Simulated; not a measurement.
**Kr³⁺ in [Ar] 3d10 4s2 4p2.75 5p0.25: an all-electron calculation**

Wanted: eigenvalues, radial structure and energy terms of the krypton ion Kr3+.

Program: a radial shooting solver on a logarithmic mesh, Libxc functionals. Level of theory: scalar-relativistic Kohn-Sham, PBEsol, spin-polarised, spherical densities, finite nucleus; open shells are filled with parallel spins first. These are calculated values, not measurements, unless marked.

### Step 1. The system

| Property | Result |
| --- | --- |
| element | krypton (Z = 36) |
| charge | +3 |
| electrons | 33 |
| configuration | [Ar] 3d10 4s2 4p2.75 5p0.25 |
| nuclear rms radius | 4.1884 fm |

In the logs a row gives level, spin channel, occupation and eigenvalue; Etot, Ekin, Encl (electron-nucleus), Eh (Hartree) and Exc are energies, all in hartree; err is the last residual, it the number of iterations.

### Step 2. The run

The run's settings:

```text
Z 36
configuration [Ar] 3d10 4s2 4p2.75 5p0.25 5s0 4d0 4f0 6p0
relativity scalar-relativistic
functional pbe_sol,pbe_sol
spin polarised
nucleus finite rms 4.1884 fm
c 137.035999084
```

The program printed:

```text
1s      1   1.0000        -521.52211430
2s      1   1.0000         -70.03966992
2p      1   3.0000         -62.12935916
3s      1   1.0000         -11.24035248
3p      1   3.0000          -8.72107406
3d      1   5.0000          -4.54678648
4s      1   1.0000          -2.27674265
4p      1   2.7500          -1.69153665
5p      1   0.2500          -0.62790347
5s      1   0.0000          -0.78646689
4d      1   0.0000          -0.88998029
4f      1   0.0000          -0.39415648
6p      1   0.0000          -0.33175595
1s      2   1.0000        -521.51186322
2s      2   1.0000         -70.03364565
2p      2   3.0000         -62.11966660
3s      2   1.0000         -11.22757271
3p      2   3.0000          -8.70643795
3d      2   5.0000          -4.52836495
4s      2   1.0000          -2.14858799
4p      2   0.0000          -1.56213370
5p      2   0.0000          -0.56736991
5s      2   0.0000          -0.72364931
4d      2   0.0000          -0.78334617
4f      2   0.0000          -0.33298844
6p      2   0.0000          -0.29654768
Etot -2785.4771266703556
Ekin 2849.0685021535364
Encl -6670.570172325637
Eh 1129.4622912810403
Exc -93.43774777929494
err 4.558737188739604e-09
it 14
```

### Step 3. Shells

Sizes of the orbitals, from the radial functions (bohr):

```
  level  occupation  energy (eV)      <r>  outermost maximum (interpolated)  90 % within  nodes
  1s up           1     -14191.3  0.04151                            0.0271       0.0742      0
1s down           1     -14191.1  0.04151                            0.0271       0.0742      0
  2s up           1      -1905.9   0.1836                             0.154        0.284      1
2s down           1      -1905.7   0.1836                             0.154        0.284      1
  2p up           3      -1690.6   0.1602                             0.123        0.261      0
2p down           3      -1690.4   0.1602                             0.123        0.261      0
  3s up           1      -305.87   0.5305                             0.467        0.789      2
3s down           1      -305.52   0.5302                             0.467        0.788      2
  3p up           3      -237.31   0.5405                             0.463        0.824      1
3p down           3      -236.91   0.5400                             0.463        0.823      1
  3d up           5      -123.72   0.5546                             0.410        0.908      0
3d down           5      -123.22   0.5520                             0.410        0.902      0
  4s up           1      -61.953    1.457                              1.30         2.12      3
4s down           1      -58.466    1.454                              1.29         2.12      3
  4p up        2.75      -46.029    1.642                              1.44         2.41      2
4p down           0      -42.508    1.654                              1.44         2.45      2
  4d up           0      -24.218    2.246                              1.90         3.39      1
  5s up           0      -21.401    3.333                              3.12         4.74      4
4d down           0      -21.316    2.348                              1.97         3.57      1
  5p up        0.25      -17.086    3.852                              3.62         5.49      3
  4f up           0      -10.726    4.185                              3.63         6.31      0
```

The radial density on a logarithmic grid:

```
r (bohr)  4πr²ρ (e/bohr)
 0.00186           1.508
 0.00286           3.229
 0.00441           6.648
 0.00680           12.89
  0.0105           22.79
  0.0161           35.06
  0.0248           43.96
  0.0383           42.56
  0.0589           36.91
  0.0908           45.10
   0.140           53.07
   0.215           35.43
   0.332           32.61
   0.511           34.23
   0.787           13.48
    1.21           5.206
    1.87           2.566
    2.88          0.3576
    4.43         0.07396
    6.82        0.006226
```

Slater integrals of the outer shells (eV):

```
integral  shells  value
      F0  5p, 5p  6.336
      F2  5p, 5p  3.417
      F0  5p, 4p  7.937
      F2  5p, 4p  2.270
      G0  5p, 4p  0.514
      G2  5p, 4p  0.691
      F0  5p, 4s  8.071
      G1  5p, 4s  0.796
      F0  5p, 3d  8.741
      F2  5p, 3d  0.907
```

X-ray form factor f at sin θ/λ (1/Å): 0.05: 32.57, 0.15: 29.88, 0.25: 26.35, 0.4: 21.52, 0.6: 16.55, 1: 9.75, 1.5: 6.38.

### Step 4. Results

```
                        quantity                   value
                    total energy     -2785.47713 hartree
exchange-correlation share of it                  3.35 %
                            −T/E                  1.0228
          highest occupied level       5p up, -17.086 eV
    most extended occupied level  5p up, <r> = 3.85 bohr
 radius at density 0.001 e/bohr³               3.48 bohr
    maxima of the radial density                       3
```

**Reading.** 5 principal shells are occupied and 3 maxima appear in the radial density; where shells overlap, one shows as a shoulder or not at all. −T/E is 1.023: with relativity the kinetic term as defined here no longer equals −E. This is not the tabulated ground configuration, so its levels and sizes aren't those of the ground state, and no measured value stands beside it.

Cost: the run behind this took 0.28 s of wall time on one thread (processor not recorded).
